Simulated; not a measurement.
# Alloy of ZnSe and BeSe (2 of 32 Zn sites exchanged), 64 atoms

Aim: relax the alloy cell and compare the gap by PBEsol and HSE06.

Program: an electronic-structure code, PAW, plane waves. These are calculated values, not measurements.

**1. The system as built**

64 atoms (30 Zn, 2 Be, 32 Se); a = 11.206 Å, b = 11.206 Å, c = 11.206 Å, α = 90.00°, β = 90.00°, γ = 90.00°. All atoms were shaken off their sites by about 0.02 Å along each axis.

Steps to follow: (2) PBEsol cell relaxation at the single k point (¼, ¼, ¼), on 1 × NVIDIA GB200 with 8 threads of Arm Neoverse-V2; (3) HSE06 single point at the Γ point alone, on 1 × NVIDIA GB200 with 8 threads of Arm Neoverse-V2.

**2. PBEsol relaxation of the cell and the positions**

The input, in.yaml:

```yaml
crystal:
  lattice:
    - [11.206199, 0.000000, 0.000000]
    - [0.000000, 11.206199, 0.000000]
    - [0.000000, 0.000000, 11.206199]
  atoms:
    - { symbol: Zn, position: [0.003591, 0.997207, 0.000497] }
    - { symbol: Zn, position: [0.997748, 0.999359, 0.501012] }
    - { symbol: Zn, position: [0.998866, 0.500648, 0.001877] }
    - { symbol: Zn, position: [0.002453, 0.500863, 0.502516] }
    - { symbol: Zn, position: [0.499169, 0.000953, 0.999547] }
    - { symbol: Zn, position: [0.502879, 0.999721, 0.500051] }
    - { symbol: Zn, position: [0.499392, 0.502724, 0.500061] }
    - { symbol: Zn, position: [0.249186, 0.249139, 0.003505] }
    - { symbol: Zn, position: [0.252663, 0.249517, 0.499924] }
    - { symbol: Zn, position: [0.248449, 0.751743, 0.999713] }
    - { symbol: Zn, position: [0.245853, 0.753118, 0.495789] }
    - { symbol: Zn, position: [0.751201, 0.248784, 0.000850] }
    - { symbol: Zn, position: [0.752564, 0.246127, 0.499616] }
    - { symbol: Zn, position: [0.752284, 0.749390, 0.001853] }
    - { symbol: Zn, position: [0.750102, 0.750094, 0.499736] }
    - { symbol: Zn, position: [0.249034, 0.001917, 0.248724] }
    - { symbol: Zn, position: [0.248363, 0.998904, 0.745883] }
    - { symbol: Zn, position: [0.252104, 0.498826, 0.253385] }
    - { symbol: Zn, position: [0.749868, 0.001256, 0.253402] }
    - { symbol: Zn, position: [0.749691, 0.994991, 0.750774] }
    - { symbol: Zn, position: [0.750871, 0.499916, 0.246717] }
    - { symbol: Zn, position: [0.746567, 0.500689, 0.748969] }
    - { symbol: Zn, position: [0.000919, 0.250436, 0.248023] }
    - { symbol: Zn, position: [0.999103, 0.250444, 0.748735] }
    - { symbol: Zn, position: [0.997463, 0.751794, 0.250694] }
    - { symbol: Zn, position: [0.997436, 0.747879, 0.750917] }
    - { symbol: Zn, position: [0.502047, 0.249987, 0.246468] }
    - { symbol: Zn, position: [0.501713, 0.249218, 0.748047] }
    - { symbol: Zn, position: [0.498782, 0.751669, 0.250846] }
    - { symbol: Zn, position: [0.500099, 0.748629, 0.746521] }
    - { symbol: Be, position: [0.499495, 0.503868, 0.001063] }
    - { symbol: Be, position: [0.248785, 0.496870, 0.748509] }
    - { symbol: Se, position: [0.126424, 0.125618, 0.124842] }
    - { symbol: Se, position: [0.125332, 0.123415, 0.621973] }
    - { symbol: Se, position: [0.123460, 0.623548, 0.122713] }
    - { symbol: Se, position: [0.125591, 0.626158, 0.627507] }
    - { symbol: Se, position: [0.622791, 0.127316, 0.126499] }
    - { symbol: Se, position: [0.625614, 0.125347, 0.627021] }
    - { symbol: Se, position: [0.626435, 0.623262, 0.121957] }
    - { symbol: Se, position: [0.624737, 0.625030, 0.625370] }
    - { symbol: Se, position: [0.372590, 0.377893, 0.127175] }
    - { symbol: Se, position: [0.375770, 0.373548, 0.622964] }
    - { symbol: Se, position: [0.374943, 0.874864, 0.126413] }
    - { symbol: Se, position: [0.376121, 0.876852, 0.623741] }
    - { symbol: Se, position: [0.872533, 0.374621, 0.125004] }
    - { symbol: Se, position: [0.877204, 0.374116, 0.626043] }
    - { symbol: Se, position: [0.876380, 0.878774, 0.129523] }
    - { symbol: Se, position: [0.878313, 0.877670, 0.625882] }
    - { symbol: Se, position: [0.375544, 0.122493, 0.372037] }
    - { symbol: Se, position: [0.373912, 0.124778, 0.878112] }
    - { symbol: Se, position: [0.374611, 0.624711, 0.377011] }
    - { symbol: Se, position: [0.373510, 0.627331, 0.874093] }
    - { symbol: Se, position: [0.870646, 0.124597, 0.374946] }
    - { symbol: Se, position: [0.875764, 0.123140, 0.873753] }
    - { symbol: Se, position: [0.875623, 0.624702, 0.374026] }
    - { symbol: Se, position: [0.875298, 0.625208, 0.873668] }
    - { symbol: Se, position: [0.126042, 0.374991, 0.368809] }
    - { symbol: Se, position: [0.127105, 0.373807, 0.873219] }
    - { symbol: Se, position: [0.124511, 0.871627, 0.370843] }
    - { symbol: Se, position: [0.124035, 0.876639, 0.874499] }
    - { symbol: Se, position: [0.626328, 0.376545, 0.376906] }
    - { symbol: Se, position: [0.624812, 0.374703, 0.875961] }
    - { symbol: Se, position: [0.627012, 0.874400, 0.372484] }
    - { symbol: Se, position: [0.624377, 0.877060, 0.875811] }
  symmetry: { detect: false }
kpoints:
  mp_grid: { grid: [1, 1, 1], shift: [0.25, 0.25, 0.25] }
hamiltonian:
  xc: pbesol
scf:
  occupations: { method: fermi_dirac, width: 0.01 }
relax:
  f_tol: 0.03
  max_steps: 80
  escape_saddle: false
  adjacent_minimum: "off"
  cell: { fix: [shape] }
output:
  forces: true
  eigenvalues: true
  populations: true
```

Started as:

```console
$ dft run in.yaml --threads 8 --pin off --max-ram 118750MiB --runs-dir r --events-out ev --progress --plain --backend cuda --devices 0, --max-vram 170GiB
```

Only the run's report was kept, not its log:

```csv
item,value
plane waves,27609
k points,1
bands,526
electrons,876
SCF iterations of the last step,6
free energy (eV),-272225.6619
E at zero smearing (eV),-272225.6619
Fermi energy (eV),8.022
largest force (eV/Å),0.034 on atom 39
pressure (GPa),-0.01
```

Wall time 5.2 s (1 × NVIDIA GB200 with 8 threads of Arm Neoverse-V2, shared host); peak host memory 2 GiB.

The walk (solves on a freshly chosen basis count as rows, and their energies jump a little):

```csv
accepted step,energy change (eV),largest force component (eV/Å),SCF cycles,pressure (GPa)
1,0.000,1.335,10,0.34
2,-1.025,0.258,7,0.26
3,-1.126,0.021,7,-0.01
4,-1.126,0.021,6,-0.01
```

Largest shifts, less the median shift:

```csv
atom,shift (Å),dx,dy,dz
Se52,0.225,0.006,-0.225,-0.003
Se39,0.205,-0.146,-0.105,-0.098
Se42,0.187,-0.097,0.107,0.119
Se41,0.180,0.122,0.059,-0.117
Se36,0.178,0.107,-0.114,0.086
Se62,0.150,-0.089,0.091,0.080
Se58,0.146,0.075,0.106,-0.067
Zn11,0.114,0.044,-0.067,0.081
```

|  | before | after | change |
| --- | --- | --- | --- |
| a (Å) | 11.206 | 11.204 | -0.02 % |
| b (Å) | 11.206 | 11.204 | -0.02 % |
| c (Å) | 11.206 | 11.204 | -0.02 % |
| volume (Å³/atom) | 21.988 | 21.977 | -0.05 % |

Bonds in the relaxed cell, counted within a distance cut:

```csv
pair,count,mean (Å),spread (Å),least,most
Be–Se,8,2.267,0.015,2.251,2.288
Se–Zn,120,2.437,0.009,2.420,2.465
```

Top filled level 6.773 eV, lowest empty level 9.266 eV: 2.49 eV apart at the single k point (¼, ¼, ¼).

**3. HSE06 on the final geometry**

The input, in.yaml:

```yaml
crystal:
  lattice:
    - [11.204199, 0.000000, 0.000000]
    - [0.000000, 11.204199, 0.000000]
    - [0.000000, 0.000000, 11.204199]
  atoms:
    - { symbol: Zn, position: [0.000650, 0.000445, 0.999816] }
    - { symbol: Zn, position: [0.000460, 0.999932, 0.500639] }
    - { symbol: Zn, position: [0.003532, 0.500370, 0.996928] }
    - { symbol: Zn, position: [0.003432, 0.500862, 0.503356] }
    - { symbol: Zn, position: [0.499867, 0.999901, 0.999617] }
    - { symbol: Zn, position: [0.500126, 0.000642, 0.500140] }
    - { symbol: Zn, position: [0.497036, 0.500183, 0.502676] }
    - { symbol: Zn, position: [0.253244, 0.255968, 0.997828] }
    - { symbol: Zn, position: [0.251209, 0.253109, 0.502524] }
    - { symbol: Zn, position: [0.253431, 0.743939, 0.996201] }
    - { symbol: Zn, position: [0.249894, 0.747480, 0.502870] }
    - { symbol: Zn, position: [0.747862, 0.253133, 0.999741] }
    - { symbol: Zn, position: [0.750260, 0.250776, 0.500435] }
    - { symbol: Zn, position: [0.746300, 0.746794, 0.000557] }
    - { symbol: Zn, position: [0.750437, 0.749843, 0.499384] }
    - { symbol: Zn, position: [0.250663, 0.000522, 0.249903] }
    - { symbol: Zn, position: [0.250283, 0.000159, 0.749954] }
    - { symbol: Zn, position: [0.253032, 0.499987, 0.246877] }
    - { symbol: Zn, position: [0.749888, 0.999951, 0.250218] }
    - { symbol: Zn, position: [0.749826, 0.000299, 0.750518] }
    - { symbol: Zn, position: [0.746616, 0.500458, 0.246182] }
    - { symbol: Zn, position: [0.746804, 0.500336, 0.752892] }
    - { symbol: Zn, position: [0.000817, 0.251114, 0.249647] }
    - { symbol: Zn, position: [0.002946, 0.253830, 0.750929] }
    - { symbol: Zn, position: [0.999629, 0.749823, 0.250122] }
    - { symbol: Zn, position: [0.003096, 0.746933, 0.750413] }
    - { symbol: Zn, position: [0.500593, 0.253417, 0.246970] }
    - { symbol: Zn, position: [0.497948, 0.255653, 0.752679] }
    - { symbol: Zn, position: [0.500399, 0.746390, 0.245591] }
    - { symbol: Zn, position: [0.496432, 0.744031, 0.753240] }
    - { symbol: Be, position: [0.495971, 0.497872, 0.995383] }
    - { symbol: Be, position: [0.251969, 0.498441, 0.751734] }
    - { symbol: Se, position: [0.127233, 0.127965, 0.122813] }
    - { symbol: Se, position: [0.125054, 0.125543, 0.625032] }
    - { symbol: Se, position: [0.125173, 0.625113, 0.124572] }
    - { symbol: Se, position: [0.135194, 0.616376, 0.635042] }
    - { symbol: Se, position: [0.624977, 0.124910, 0.124386] }
    - { symbol: Se, position: [0.623063, 0.127827, 0.626777] }
    - { symbol: Se, position: [0.613476, 0.614284, 0.113009] }
    - { symbol: Se, position: [0.624543, 0.625084, 0.624716] }
    - { symbol: Se, position: [0.383572, 0.383575, 0.116532] }
    - { symbol: Se, position: [0.367178, 0.383443, 0.633396] }
    - { symbol: Se, position: [0.374017, 0.873274, 0.122910] }
    - { symbol: Se, position: [0.375597, 0.873569, 0.626133] }
    - { symbol: Se, position: [0.876488, 0.376092, 0.122974] }
    - { symbol: Se, position: [0.873735, 0.376299, 0.626579] }
    - { symbol: Se, position: [0.873363, 0.873588, 0.123859] }
    - { symbol: Se, position: [0.876094, 0.873300, 0.625724] }
    - { symbol: Se, position: [0.375338, 0.127933, 0.374445] }
    - { symbol: Se, position: [0.374933, 0.125194, 0.874729] }
    - { symbol: Se, position: [0.374833, 0.625046, 0.374524] }
    - { symbol: Se, position: [0.374083, 0.607602, 0.873643] }
    - { symbol: Se, position: [0.875185, 0.125115, 0.374778] }
    - { symbol: Se, position: [0.875112, 0.127731, 0.874696] }
    - { symbol: Se, position: [0.874709, 0.622853, 0.374536] }
    - { symbol: Se, position: [0.874531, 0.624837, 0.874972] }
    - { symbol: Se, position: [0.126735, 0.376078, 0.373850] }
    - { symbol: Se, position: [0.133875, 0.383601, 0.867074] }
    - { symbol: Se, position: [0.125469, 0.873579, 0.376025] }
    - { symbol: Se, position: [0.126511, 0.873526, 0.875333] }
    - { symbol: Se, position: [0.623653, 0.376054, 0.376089] }
    - { symbol: Se, position: [0.616909, 0.383213, 0.882907] }
    - { symbol: Se, position: [0.623594, 0.873068, 0.373108] }
    - { symbol: Se, position: [0.623228, 0.873178, 0.873898] }
kpoints:
  mp_grid: { grid: [1, 1, 1] }
hamiltonian:
  xc: hse06
scf:
  occupations: { method: fermi_dirac, width: 0.01 }
output:
  forces: true
  eigenvalues: true
  populations: true
  eigenstates: { kpoints: [[0, 0, 0]], e_range: [-6.0, 6.0], localisation: true }
```

Started as:

```console
$ dft run in.yaml --threads 8 --pin off --max-ram 118750MiB --runs-dir r --events-out ev --progress --plain --backend cuda --devices 0, --max-vram 170GiB
```

Only the run's report was kept, not its log:

```csv
item,value
plane waves,27609
k points,1
bands,526
electrons,876
SCF iterations,21
outer exchange loops,3
free energy (eV),-274863.2635
E at zero smearing (eV),-274863.2635
Fermi energy (eV),7.753
largest force (eV/Å),0.164 on atom 62
```

Wall time 33 s (1 × NVIDIA GB200 with 8 threads of Arm Neoverse-V2, shared host); peak host memory 5.1 GiB.

At the Γ point alone the filled levels end at 6.428 eV and the empty ones begin at 9.071 eV, a spacing of 2.64 eV.

Frontier states and how far they spread:

```csv
level (eV),spin,filling,atoms sharing it,main element,its share,largest atom
-0.01,both,2.00,46.9,Se,0.79,–
0.00,both,2.00,46.9,Se,0.80,–
0.00,both,2.00,46.5,Se,0.80,–
2.64,both,0.00,60.6,Zn,0.58,–
```

On these atoms HSE06 leaves forces up to 0.16 eV/Å (on Se62), as they were relaxed at another level of theory (and may have been on other k points).

**4. What came out**

```
             level         time   k points  top filled to lowest empty (eV)
PBEsol, relaxation  5.2 s (GPU)  (¼, ¼, ¼)                             2.49
             HSE06   33 s (GPU)          Γ                             2.64
```

| quantity | value |
| --- | --- |
| relaxation | 4 recorded steps, 1.13 eV gained |
| largest shift | 0.23 Å (Se52) |
| relaxed cell | a = 11.204 Å, b = 11.204 Å, c = 11.204 Å, α = 90.00°, β = 90.00°, γ = 90.00° |
| mean bonds | Be–Se 2.267, Se–Zn 2.437 Å |

**In words.** Relaxation gains 1.13 eV, with shifts up to 0.23 Å (Se52), while the volume changes by -0.1 %. The mean lengths of the listed bonds run from Be–Se 2.27 Å to Se–Zn 2.44 Å. Rows on different k points differ by sampling as well as by level. Spin–orbit coupling is left out, which matters for the band edges of the heavier elements here. With one k point the spacing samples only the states that fold onto it, so it can exceed the gap over the zone.
